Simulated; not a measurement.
# LiZr3N2: one candidate of a structure search, part 2 of 4

Aim: relax a trial structure of LiZr3N2 and see where it ends.

DFT PBE, scalar-relativistic, plane waves, PAW.

### 3 A loose first relaxation

The input, input.yaml:

```yaml
crystal:
  lattice:
    - [3.2682407, 0.0, 0.0]
    - [0.0, 3.2682407, 0.0]
    - [0.0, 0.0, 8.16105737]
  atoms:
    - { symbol: Li, position: [0.0, 0.0, 0.5] }
    - { symbol: Zr, position: [0.5, 0.5, 0.5] }
    - { symbol: Zr, position: [0.5, 0.5, 0.16228589] }
    - { symbol: Zr, position: [0.5, 0.5, 0.83771411] }
    - { symbol: "N", position: [0.0, 0.0, 0.0] }
    - { symbol: "N", position: [0.5, 0.5, 0.0] }
basis:
  ecutwfc: 420
kpoints:
  mp_grid: { grid: [6, 6, 2] }
hamiltonian:
  xc: pbe
scf:
  occupations: { method: gaussian, width: 0.1 }
  lower_state_search: "off"
output:
  forces: true
  stress: true
  eigenvalues: true
relax:
  adjacent_minimum: "off"
  f_tol: 0.04
  max_steps: 70
  cell: { stress_tol: 0.4 }
```

Run with:

```console
$ dft run input.yaml --threads 1 --pin off --max-ram 2560MiB --backend cpu --events-out ev --progress --plain --runs-dir out
```

The log of the run:

```text
Warning: RAYON_NUM_THREADS=1 ignored (pool sized by the plan → 1); use --threads N
Engine: dft, x86_64-unknown-linux-gnu
Pseudopotentials: kind: paw
Pseudopotential: Li, paw, valence charge 3, recommended cutoff 420 eV (normal), Li.paw
Pseudopotential: Zr, paw, valence charge 12, recommended cutoff 420 eV (normal), Zr.paw
Pseudopotential: N, paw, valence charge 5, recommended cutoff 420 eV (normal), N.paw
Functional definition: PBE
  parameter kappa = 0.804
  parameter beta = 0.06672455060314922
  exchange = pbe_x(kappa = kappa, mu = beta*pi^2/3)
  correlation = pbe_c(beta = beta)
Crystal: 6 atoms, lattice volume = 87.171 Å³
Basis set: ecut = 420 eV, 1723 PW (Γ), exchange–correlation on 48×48×120 points (8 copies of the dense FFT grid, shifted against one another)
Bands: 31, of which v1, the nominal top of the filled ones, is band 25 counted from 1 (24 counted from 0)
Symmetry: 16 space group operations
Space group: P4/mmm (ITA 123), of the structure as read, at distance tolerance 4.4e-5 Å
k-points: 20 of 72
Non-local potential: Li, projectors of the file, l = 0: 3, l = 1: 2, l = 2: 1
Non-local potential: Zr, projectors of the file, l = 0: 3, l = 1: 2, l = 2: 2, l = 3: 2
Non-local potential: N, projectors of the file, l = 0: 2, l = 1: 2, l = 2: 1
PAW form: soft (Blöchl's): semilocal exchange-correlation on the pseudo side does not see the compensation charge
PAW one-centre angular grid: Li, 110 points (default); XC on 64 Gauss nodes
PAW one-centre angular grid: Zr, 590 points (default); XC on 64 Gauss nodes
PAW one-centre angular grid: N, 110 points (default); XC on 64 Gauss nodes
Initial density: superposition of atomic densities (neutral atoms: chi_scale 0, normalization atom), corrected by the library's trained network
Initial wavefunctions: pseudopotential atomic-orbital guess
Functional: x = pbe(κ = 0.804, μ = 0.2195149727645171), c = pbe(β = 0.06672455060314922)
SCF iter   1: F=—  HF=-13502.412878 eV  |F-HF|=—  |Δ(HF+E_count)|=         —  Δρ=1.27e-1  dr2=3.37e1  ethr=1.77e-3  ⟨swp⟩=5.8  Hψ=2679  notcnv=0
preconditioner: auto → Kerker (q_TF=auto, 2.479 Å⁻¹)  [metal: Δε(μ)=0.046 eV  Ē_g=8.191 eV  σ=0.100 eV  W_gap=0.25  n_scr=26 (ndim 8)  ℏωp=19.1 eV  f_vac=0.000  D(μ)=5.89/eV (n_scr^D=56)]
SCF iter   2: F=—  HF=-13498.157575 eV  |F-HF|=—  |Δ(HF+E_count)|=    4.26e0  Δρ=4.37e-2  dr2=9.13e0  ethr=1.77e-3  ⟨swp⟩=3.0  Hψ=1371  notcnv=0  defer=22
SCF iter   3: F=—  HF=-13497.114645 eV  |F-HF|=—  |Δ(HF+E_count)|=    1.04e0  Δρ=1.84e-2  dr2=8.55e-1  ethr=1.77e-3  ⟨swp⟩=2.8  Hψ=1138  notcnv=0  defer=25
SCF iter   4: F=—  HF=-13496.956641 eV  |F-HF|=—  |Δ(HF+E_count)|=   1.58e-1  Δρ=6.55e-3  dr2=1.45e-1  ethr=1.75e-3  ⟨swp⟩=2.0  Hψ=1040  notcnv=0  defer=25
SCF iter   5: F=—  HF=-13496.942176 eV  |F-HF|=—  |Δ(HF+E_count)|=   1.45e-2  Δρ=3.99e-3  dr2=2.97e-2  ethr=2.95e-4  ⟨swp⟩=2.0  Hψ=805  notcnv=0  defer=25
SCF iter   6: F=—  HF=-13496.939975 eV  |F-HF|=—  |Δ(HF+E_count)|=   2.20e-3  Δρ=1.09e-3  dr2=2.11e-3  ethr=6.06e-5  ⟨swp⟩=1.1  Hψ=750  notcnv=0  defer=26
SCF iter   7: F=—  HF=-13496.939758 eV  |F-HF|=—  |Δ(HF+E_count)|=   2.17e-4  Δρ=1.61e-4  dr2=3.72e-5  ethr=4.30e-6  ⟨swp⟩=1.9  Hψ=677  notcnv=0  defer=26
SCF iter   8: F=—  HF=-13496.939811 eV  |F-HF|=—  |Δ(HF+E_count)|=   5.25e-5  Δρ=6.97e-5  dr2=1.08e-5  ethr=7.58e-8  ⟨swp⟩=2.0  Hψ=796  notcnv=0  defer=26
SCF iter   9: F=—  HF=-13496.939810 eV  |F-HF|=—  |Δ(HF+E_count)|=   8.03e-7  Δρ=2.57e-5  dr2=2.01e-6  ethr=2.20e-8  ⟨swp⟩=2.0  Hψ=769  notcnv=0  defer=26
SCF iter  10: F=—  HF=-13496.939810 eV  |F-HF|=—  |Δ(HF+E_count)|=   1.66e-7  Δρ=7.00e-6  dr2=1.25e-7  ethr=4.10e-9  ⟨swp⟩=1.7  Hψ=612  notcnv=0  defer=26
SCF iter  11: F=-13496.939810 eV  HF=-13496.939810 eV  |F-HF|=2.66e-9  |Δ(HF+E_count)|=   1.06e-8  Δρ=1.76e-6  dr2=4.23e-9  ethr=2.04e-10  ⟨swp⟩=9.3  Hψ=2368  notcnv=0
SCF 1 converged in 11 iterations: F = -13496.939810 eV  dr2 = 4.23e-9
relax step   1: F+E_penalty+E_count = -13496.93980952 eV  Δ(F+E_penalty+E_count) = +0.000e0 eV  max|allowed force component| = 5.430e1 eV/Å  Δτ_max = 0.0000 Å  P = +101.075 GPa  Ω = 87.171 Å³  (11 SCF iters, dr2 threshold 1.00e-7 eV, accepted)
Crystal: 6 atoms, lattice volume = 91.807 Å³
Basis set: ecut = 420 eV, 1805 PW (Γ), exchange–correlation on 48×48×120 points (8 copies of the dense FFT grid, shifted against one another)
Initial density: handed on by an earlier stage of this run
Initial wavefunctions: those handed on with the density
SCF iter   1: F=—  HF=-13514.538993 eV  |F-HF|=—  |Δ(HF+E_count)|=         —  Δρ=1.14e-1  dr2=3.34e1  ethr=3.10e-3  ⟨swp⟩=7.3  Hψ=2870  notcnv=0
preconditioner: auto → Kerker (q_TF=auto, 2.457 Å⁻¹)  [metal: Δε(μ)=0.044 eV  Ē_g=5.613 eV  σ=0.100 eV  W_gap=0.23  n_scr=26 (ndim 8)  ℏωp=18.6 eV  f_vac=0.000  D(μ)=3.68/eV (n_scr^D=30)]
SCF iter   2: F=—  HF=-13512.427106 eV  |F-HF|=—  |Δ(HF+E_count)|=    2.11e0  Δρ=3.92e-2  dr2=5.12e0  ethr=3.10e-3  ⟨swp⟩=2.5  Hψ=1159  notcnv=0  defer=20
SCF iter   3: F=—  HF=-13512.160164 eV  |F-HF|=—  |Δ(HF+E_count)|=   2.67e-1  Δρ=1.45e-2  dr2=2.11e-1  ethr=3.10e-3  ⟨swp⟩=2.0  Hψ=1056  notcnv=0  defer=18
SCF iter   4: F=—  HF=-13512.140713 eV  |F-HF|=—  |Δ(HF+E_count)|=   1.95e-2  Δρ=8.96e-3  dr2=1.93e-1  ethr=4.31e-4  ⟨swp⟩=2.0  Hψ=933  notcnv=0  defer=20
SCF iter   5: F=—  HF=-13512.131785 eV  |F-HF|=—  |Δ(HF+E_count)|=   8.93e-3  Δρ=2.95e-3  dr2=2.15e-2  ethr=3.94e-4  ⟨swp⟩=1.0  Hψ=652  notcnv=0  defer=20
SCF iter   6: F=—  HF=-13512.130533 eV  |F-HF|=—  |Δ(HF+E_count)|=   1.25e-3  Δρ=1.40e-3  dr2=2.99e-3  ethr=4.38e-5  ⟨swp⟩=1.9  Hψ=651  notcnv=0  defer=20
SCF iter   7: F=—  HF=-13512.130291 eV  |F-HF|=—  |Δ(HF+E_count)|=   2.42e-4  Δρ=1.63e-4  dr2=4.01e-5  ethr=6.11e-6  ⟨swp⟩=2.0  Hψ=769  notcnv=0  defer=19
SCF iter   8: F=—  HF=-13512.130310 eV  |F-HF|=—  |Δ(HF+E_count)|=   1.83e-5  Δρ=4.29e-5  dr2=2.70e-6  ethr=8.19e-8  ⟨swp⟩=2.0  Hψ=786  notcnv=0  defer=19
SCF iter   9: F=-13512.130310 eV  HF=-13512.130310 eV  |F-HF|=7.79e-9  |Δ(HF+E_count)|=   2.28e-8  Δρ=8.92e-6  dr2=9.35e-8  ethr=1.22e-9  ⟨swp⟩=8.7  Hψ=2876  notcnv=0
SCF 2 converged in 9 iterations: F = -13512.130310 eV  dr2 = 9.35e-8
relax step   2: F+E_penalty+E_count = -13512.13030969 eV  Δ(F+E_penalty+E_count) = -1.519e1 eV  max|allowed force component| = 1.475e1 eV/Å  Δτ_max = 0.1961 Å  P = +40.376 GPa  Ω = 91.807 Å³  energy of the carried Pulay correction = -9.062e-3 eV  (9 SCF iters, dr2 threshold 6.00e-7 eV, accepted)
Crystal: 6 atoms, lattice volume = 102.499 Å³
Basis set: ecut = 420 eV, 2017 PW (Γ), exchange–correlation on 48×48×120 points (8 copies of the dense FFT grid, shifted against one another)
SCF iter   1: F=—  HF=-13515.873714 eV  |F-HF|=—  |Δ(HF+E_count)|=         —  Δρ=4.63e-2  dr2=1.53e1  ethr=3.10e-3  ⟨swp⟩=6.5  Hψ=2363  notcnv=0
preconditioner: auto → Kerker (q_TF=auto, 2.413 Å⁻¹)  [metal: Δε(μ)=0.066 eV  Ē_g=5.797 eV  σ=0.100 eV  W_gap=0.34  n_scr=26 (ndim 8)  ℏωp=17.6 eV  f_vac=0.000  D(μ)=2.95/eV (n_scr^D=18)]
SCF iter   2: F=—  HF=-13515.202928 eV  |F-HF|=—  |Δ(HF+E_count)|=   6.71e-1  Δρ=1.70e-2  dr2=3.05e0  ethr=3.10e-3  ⟨swp⟩=2.1  Hψ=1067  notcnv=0  defer=5
SCF iter   3: F=—  HF=-13515.062876 eV  |F-HF|=—  |Δ(HF+E_count)|=   1.40e-1  Δρ=8.27e-3  dr2=6.37e-2  ethr=3.10e-3  ⟨swp⟩=1.6  Hψ=626  notcnv=0  defer=5
SCF iter   4: F=—  HF=-13515.053650 eV  |F-HF|=—  |Δ(HF+E_count)|=   9.23e-3  Δρ=2.06e-3  dr2=2.32e-2  ethr=1.30e-4  ⟨swp⟩=1.6  Hψ=820  notcnv=0  defer=18
SCF iter   5: F=—  HF=-13515.051050 eV  |F-HF|=—  |Δ(HF+E_count)|=   2.60e-3  Δρ=6.89e-4  dr2=1.28e-3  ethr=4.74e-5  ⟨swp⟩=2.4  Hψ=789  notcnv=0  defer=18
SCF iter   6: F=—  HF=-13515.051015 eV  |F-HF|=—  |Δ(HF+E_count)|=   3.50e-5  Δρ=1.86e-4  dr2=1.15e-4  ethr=2.61e-6  ⟨swp⟩=2.0  Hψ=767  notcnv=0  defer=18
SCF iter   7: F=—  HF=-13515.051062 eV  |F-HF|=—  |Δ(HF+E_count)|=   4.67e-5  Δρ=4.34e-5  dr2=4.88e-6  ethr=2.34e-7  ⟨swp⟩=1.1  Hψ=600  notcnv=0  defer=18
SCF iter   8: F=—  HF=-13515.051062 eV  |F-HF|=—  |Δ(HF+E_count)|=   2.98e-8  Δρ=1.58e-5  dr2=6.23e-7  ethr=1.22e-9  ⟨swp⟩=8.2  Hψ=2644  notcnv=0
SCF iter   9: F=-13515.051062 eV  HF=-13515.051062 eV  |F-HF|=2.98e-8  |Δ(HF+E_count)|=   3.73e-8  Δρ=3.77e-6  dr2=4.21e-8  ethr=1.22e-9  ⟨swp⟩=3.5  Hψ=1673  notcnv=0
the search or the solves at the SCF's close seem to have found levels that the self-consistency loop had missed (the run counts 1). By its estimate they hold under 1e-12 electrons; where the run keeps them, the occupations were computed again with them
SCF 3 converged in 9 iterations: F = -13515.051062 eV  dr2 = 4.21e-8
relax step   3: F+E_penalty+E_count = -13515.05106180 eV  Δ(F+E_penalty+E_count) = -2.921e0 eV  max|allowed force component| = 7.440e0 eV/Å  Δτ_max = 0.0317 Å  P = +17.725 GPa  Ω = 102.499 Å³  energy of the carried Pulay correction = -2.828e-2 eV  (9 SCF iters, dr2 threshold 6.00e-7 eV, accepted)
[... 11 lines left out ...]
relax step   4: F+E_penalty+E_count = -13516.27182161 eV  Δ(F+E_penalty+E_count) = -1.221e0 eV  max|allowed force component| = 2.201e0 eV/Å  Δτ_max = 0.0566 Å  P = +4.379 GPa  Ω = 109.890 Å³  energy of the carried Pulay correction = -4.036e-2 eV  (7 SCF iters, dr2 threshold 6.00e-7 eV, accepted)
[... 12 lines left out ...]
relax step   5: F+E_penalty+E_count = -13516.41959518 eV  Δ(F+E_penalty+E_count) = -1.478e-1 eV  max|allowed force component| = 3.511e-1 eV/Å  Δτ_max = 0.0446 Å  P = -2.031 GPa  Ω = 113.321 Å³  energy of the carried Pulay correction = -4.567e-2 eV  (7 SCF iters, dr2 threshold 6.00e-7 eV, accepted)
[... 12 lines left out ...]
relax step   6: F+E_penalty+E_count = -13516.43989731 eV  Δ(F+E_penalty+E_count) = -2.030e-2 eV  max|allowed force component| = 9.205e-2 eV/Å  Δτ_max = 0.0077 Å  P = -0.138 GPa  Ω = 111.056 Å³  energy of the carried Pulay correction = -4.218e-2 eV  (7 SCF iters, dr2 threshold 6.00e-7 eV, accepted)
[... 11 lines left out ...]
relax step   7: F+E_penalty+E_count = -13516.44109680 eV  Δ(F+E_penalty+E_count) = -1.199e-3 eV  max|allowed force component| = 3.104e-2 eV/Å  Δτ_max = 0.0042 Å  P = -0.047 GPa  Ω = 110.797 Å³  energy of the carried Pulay correction = -4.178e-2 eV  (6 SCF iters, dr2 threshold 5.30e-7 eV, accepted)
[... 11 lines left out ...]
relax step   8: F+E_penalty+E_count = -13516.54368943 eV  Δ(F+E_penalty+E_count) = -1.026e-1 eV  max|allowed force component| = 6.888e-2 eV/Å  Δτ_max = 0.0000 Å  P = +0.918 GPa  Ω = 110.797 Å³  stress off target by 1.51e0 GPa  SCF on the basis re-selected at this cell (its energy is not comparable with the rows above)  (6 SCF iters)
[... 13 lines left out ...]
relax step   9: F+E_penalty+E_count = -13516.54626280 eV  Δ(F+E_penalty+E_count) = -2.573e-3 eV  max|allowed force component| = 8.115e-4 eV/Å  Δτ_max = 0.0039 Å  P = +0.111 GPa  Ω = 112.098 Å³  energy of the carried Pulay correction = -1.508e-3 eV  (7 SCF iters, dr2 threshold 6.00e-7 eV, accepted)
iter 1 solved again at ethr=1.63e-7 eV; its pass at ethr=3.10e-3 eV (dr2=8.00e-5 eV) is discarded
SCF iter   1: F=—  HF=-13516.547959 eV  |F-HF|=—  |Δ(HF+E_count)|=         —  Δρ=5.07e-5  dr2=8.58e-7  ethr=1.63e-7  ⟨swp⟩=3.1  Hψ=4103  notcnv=0
preconditioner: auto → Kerker (q_TF=auto, 2.377 Å⁻¹)  [metal: Δε(μ)=0.025 eV  Ē_g=5.203 eV  σ=0.100 eV  W_gap=0.14  n_scr=26 (ndim 8)  ℏωp=16.8 eV  f_vac=0.000  D(μ)=6.81/eV (n_scr^D=72)]
SCF iter   2: F=—  HF=-13516.547938 eV  |F-HF|=—  |Δ(HF+E_count)|=   2.08e-5  Δρ=2.54e-5  dr2=1.50e-7  ethr=1.75e-9  ⟨swp⟩=2.0  Hψ=1057  notcnv=0
SCF iter   3: F=—  HF=-13516.547939 eV  |F-HF|=—  |Δ(HF+E_count)|=   1.09e-6  Δρ=4.47e-6  dr2=1.19e-8  ethr=3.05e-10  ⟨swp⟩=2.0  Hψ=804  notcnv=0
iter 4 did not close the SCF: its close was put off for the readings that it lacked (scf_convergence_deferred on its scf_iter line)
SCF iter   4: F=-13516.547939 eV  HF=-13516.547939 eV  |F-HF|=3.18e-10  |Δ(HF+E_count)|=   2.19e-8  Δρ=1.35e-6  dr2=2.55e-9  ethr=2.43e-11  ⟨swp⟩=2.0  Hψ=713  notcnv=0
iter 5 did not close the SCF: its close was put off for the readings that it lacked (scf_convergence_deferred on its scf_iter line)
SCF iter   5: F=-13516.547939 eV  HF=-13516.547939 eV  |F-HF|=1.78e-10  |Δ(HF+E_count)|=  8.75e-10  Δρ=4.15e-7  dr2=5.10e-10  ethr=5.20e-12  ⟨swp⟩=1.3  Hψ=626  notcnv=0
SCF iter   6: F=-13516.547939 eV  HF=-13516.547939 eV  |F-HF|=4.37e-11  |Δ(HF+E_count)|=  2.55e-11  Δρ=1.22e-7  dr2=5.48e-11  ethr=1.04e-12  ⟨swp⟩=2.2  Hψ=1868  notcnv=0
SCF 10 converged in 6 iterations: F = -13516.547939 eV  dr2 = 5.48e-11
relax step  10: F+E_penalty+E_count = -13516.54793889 eV  Δ(F+E_penalty+E_count) = -1.676e-3 eV  max|allowed force component| = 8.249e-4 eV/Å  Δτ_max = 0.0000 Å  P = +0.118 GPa  Ω = 112.098 Å³  stress off target by 1.67e-1 GPa  SCF on the basis re-selected at this cell (its energy is not comparable with the rows above)  (6 SCF iters)
basis re-selected at this cell: Δ(F+E_penalty+E_count) = -1.676e-3 eV, ΔP = +0.007 GPa vs the last step (what re-selecting the basis moved, of the pressure what is left beyond the Pulay correction that the steps carried, after the strain that the cell walked since its last selection, with what the two solves' SCF thresholds leave and, on support functions, any second-order correction that the steps lacked; it is no measure of the basis error at this ecutwfc). This SCF's stress stands 1.67e-1 GPa from its target on what of the cell is left free (relax.cell.stress_tol is 4.00e-1 GPa) and its largest allowed force component is 8.25e-4 eV/Å (relax.f_tol is 4.00e-2 eV/Å): within both
SCF converged after 6 iterations
Free energy (F): -13516.547939 eV
Harris-Foulkes:  -13516.547939 eV  (|F-HF|=4.37e-11)
Internal energy: -13516.513870 eV  (E = F + TS)
E sigma→0 (E₀):  -13516.530904 eV
Entropy (-TS):   -0.034069 eV (-5.678 meV/atom)
Fermi energy:    9.416201 eV
--- Per-component energies (eV) ---
  E_band       = -504.994915
  E_kinetic    = 1267.009849
  E_local      = -2920.773584  (includes V_loc(G=0)·N_el)
  E_nonlocal   = 304.253317
  E_hartree    = 932.463159
  E_xc         = -609.253919
  E_vxc        = -730.420949  (∫ρ·V_xc dr)
  E_paw        = -9135.996728  (= ΣΔE_a)
  E_vpaw       = -289.990052  (= ΣTr[D̂ρ^β])
  E_aug_tail   = 0.000255  (compensation charges beyond the density's cutoff)
  E_ewald      = -3354.216219
  E_smearing   = -0.034069  (= −TS)
  E_closure    = 0.000000  (closes the sum)
  Σ components = -13516.547939   (vs F -13516.547939, Δ=0.00e0)
--- Forces (eV/Å), atoms counted from 1 ---
  atom   1  Li     0.00000000     0.00000000     0.00000000
  atom   2  Zr     0.00000000     0.00000000     0.00000000
  atom   3  Zr     0.00000000     0.00000000     0.00082494
  atom   4  Zr    -0.00000000     0.00000000    -0.00082494
  atom   5  N     -0.00000000     0.00000000     0.00000000
  atom   6  N     -0.00000000     0.00000000     0.00000000
  max |Σ_I F_I| component: 1.08e-19 eV/Å
--- Stress (GPa, compression-positive) ---
        0.093338      -0.000000      -0.000000
       -0.000000       0.093338       0.000000
       -0.000000       0.000000       0.167095
  P = ⅓ Tr σ = 0.1179 GPa (1.179 kbar)
--- Band table (eV; the first three rows and the last of 20) ---
  k-point 0: bands = ["-39.7563", "-39.7397", "-39.2719", "-36.5939", "-18.3565", "-18.2179", "-17.6594", "-17.6594", "-17.6381", "-17.6381", "-17.2330", "-17.2330", "-17.1047", "-5.0564", "-1.8278", "5.1170", "5.5503", "5.7955", "5.7955", "5.9995", "8.2247", "8.6128", "8.7927", "9.0437", "9.0678", "9.3081", "10.2814", "10.2814", "10.3030", "10.3030", "12.1183"]
  k-point 1: bands = ["-39.7521", "-39.7440", "-39.2717", "-36.5939", "-18.4946", "-18.0198", "-17.6491", "-17.6491", "-17.6488", "-17.6488", "-17.2327", "-17.2327", "-17.1682", "-5.0395", "-1.8138", "4.5446", "5.7834", "5.7834", "5.7834", "6.8277", "6.9964", "8.2620", "8.8848", "9.4387", "9.5223", "10.1157", "10.1157", "10.5127", "11.1200", "11.1200", "11.5804"]
  k-point 2: bands = ["-39.7519", "-39.7355", "-39.2637", "-36.5990", "-18.3492", "-18.2102", "-17.7191", "-17.6959", "-17.6545", "-17.6334", "-17.2902", "-17.2262", "-17.0998", "-4.8842", "-2.0849", "5.2542", "5.6883", "5.9783", "6.0712", "6.2193", "8.2047", "8.3383", "8.6794", "9.1190", "9.1950", "9.7741", "9.8676", "10.1851", "10.3543", "10.7577", "11.2760"]
  k-point 19: bands = ["-39.7180", "-39.7105", "-39.2203", "-36.6106", "-18.4290", "-17.9752", "-17.8545", "-17.8545", "-17.8525", "-17.8525", "-17.4621", "-17.4621", "-17.1238", "-3.5986", "-2.9701", "4.1243", "4.1243", "5.2846", "6.8306", "8.4545", "8.4545", "8.6789", "8.9632", "9.3935", "9.3935", "10.7417", "11.0607", "11.0607", "11.1405", "12.2657", "12.2657"]
--- Relaxed structure (8 steps of the walk, 8 accepted, 2 SCFs on fresh bases) ---
  F+E_penalty+E_count = -13516.54793889 eV   max|allowed force component| = 8.249e-4 eV/Å   (the final SCF, on the basis selected at the relaxed cell)
  cell:  # Å, volume = 112.0978 Å³
    - [3.4658669065326846, -4.879841621018466e-34, 0.0]
    - [-1.055820278002177e-33, 3.4658669065326846, 0.0]
    - [0.0, 0.0, 9.331971872993458]
  atoms:
    - { symbol: Li, position: [-1.9014654585713843e-36, 1.017272031272269e-36, 0.5000000000000001] }
    - { symbol: Zr, position: [0.5, 0.5, 0.5000000000000001] }
    - { symbol: Zr, position: [0.5, 0.5, 0.20170665309798622] }
    - { symbol: Zr, position: [0.5, 0.5, 0.7982933469020141] }
    - { symbol: N, position: [-4.408378619903517e-35, 2.2833171285303908e-36, 1.5942083825623267e-19] }
    - { symbol: N, position: [0.5, 0.5, 1.5942083825623267e-19] }
```

Wall time 85 s (1 thread of Intel Xeon at 2.50GHz (Skylake/Cascade Lake), shared host); peak memory 0.42 GiB.

The steps of the relaxation:

```csv
step,E - E(step 1) (eV/cell),largest force component (eV/Å),pressure (GPa),volume (Å³)
1,0.0000,54.3048,101.07,87.17
2,-15.1905,14.7476,40.38,91.81
3,-18.1113,7.4399,17.73,102.50
4,-19.3320,2.2010,4.38,109.89
5,-19.4798,0.3511,-2.03,113.32
6,-19.5001,0.0921,-0.14,111.06
7,-19.5013,0.0310,-0.05,110.80
8,-19.6039,0.0689,0.92,110.80
9,-19.6065,0.0008,0.11,112.10
10,-19.6081,0.0008,0.12,112.10
```

Step 1 is the start. Steps 8, 10 each repeat the geometry before them on a plane-wave basis chosen anew, so the energy can jump there without any move.

|  | before | after | change |
| --- | --- | --- | --- |
| a (Å) | 3.268 | 3.466 | +6.0 % |
| b (Å) | 3.268 | 3.466 | +6.0 % |
| c (Å) | 8.161 | 9.332 | +14.3 % |
| volume (Å³/atom) | 14.53 | 18.68 | +28.6 % |
| shortest distance (Å) | 1.324 | 1.882 | +42.1 % |
| space group (0.01 Å) | P4/mmm | P4/mmm | same |

Forces and stress were held to the start's 16 operations: a distortion of lower symmetry was not tested.

### 4 Spin check on a coarse mesh

The input, input.yaml:

```yaml
crystal:
  lattice:
    - [3.4658669065, 0.0, 0.0]
    - [0.0, 3.4658669065, 0.0]
    - [0.0, 0.0, 9.331971873]
  atoms:
    - { symbol: Li, position: [0.0, 0.0, 0.5] }
    - { symbol: Zr, position: [0.5, 0.5, 0.5], spin: 1.0 }
    - { symbol: Zr, position: [0.5, 0.5, 0.2017066531], spin: 1.0 }
    - { symbol: Zr, position: [0.5, 0.5, 0.7982933469], spin: 1.0 }
    - { symbol: "N", position: [0.0, 0.0, 0.0] }
    - { symbol: "N", position: [0.5, 0.5, 0.0] }
basis:
  ecutwfc: 420
kpoints:
  mp_grid: { grid: [6, 6, 2] }
hamiltonian:
  xc: pbe
scf:
  occupations: { method: gaussian, width: 0.1 }
  lower_state_search: "off"
output:
  forces: true
  stress: true
  eigenvalues: true
  populations: true
magnetization:
  spin_polarized: true
```

Run with:

```console
$ dft run input.yaml --threads 1 --pin off --max-ram 2560MiB --backend cpu --events-out ev --progress --plain --runs-dir out
```

The log of the run, shortened:

```text
[...]
SCF converged after 25 iterations
Magnetization: 0.7328 μB (24.8664 up, 24.1336 down)
Absolute magnetization: 0.7922 μB (∫|ρ↑−ρ↓|, with the PAW one-centre terms)
Spin contamination: 0.0473 ħ² per cell (⟨S²⟩ above its minimum at these occupations)
[...]
        0.000000       0.217723       0.000000
        0.000000       0.000000      -0.141085
  P = ⅓ Tr σ = 0.0981 GPa (0.981 kbar)
--- Band table (eV; the first three rows and the last of 40) ---
[...]
--- Löwdin populations: 6 sites ---
  site symbol       q [e]    m [muB]
     0     Li      2.6665     0.0109
     1     Zr     12.3201     0.6113
     2     Zr     11.4493     0.0476
     3     Zr     11.4493     0.0476
     4      N      5.5165    -0.0032
     5      N      5.2353    -0.0017
  spilling = 0.007408 (of n_electrons = 49.000000)
```

Run time: 37 s. Hardware: 1 thread of Intel Xeon at 2.50GHz (Skylake/Cascade Lake), shared host; peak memory 0.45 GiB.

By site:

```tsv
atom	moment in the atom's sphere (μB)	Löwdin electrons
Li1	0.05	2.67
Zr2	0.29	12.32
Zr3	0.02	11.45
Zr4	0.02	11.45
N5	0.00	5.52
N6	-0.01	5.24
```

The Löwdin counts miss 0.36 of the 49 electrons, which the atomic orbitals do not span, so they are no charges.

The same cell is solved with trial moments on Zr. The largest site moment that stays is 0.29 μB and the cell's total 0.73 μB. The workflow keeps spin only above 0.25 μB on a site, so spin is kept from here on.

(Part 2 of 4 ends here.)
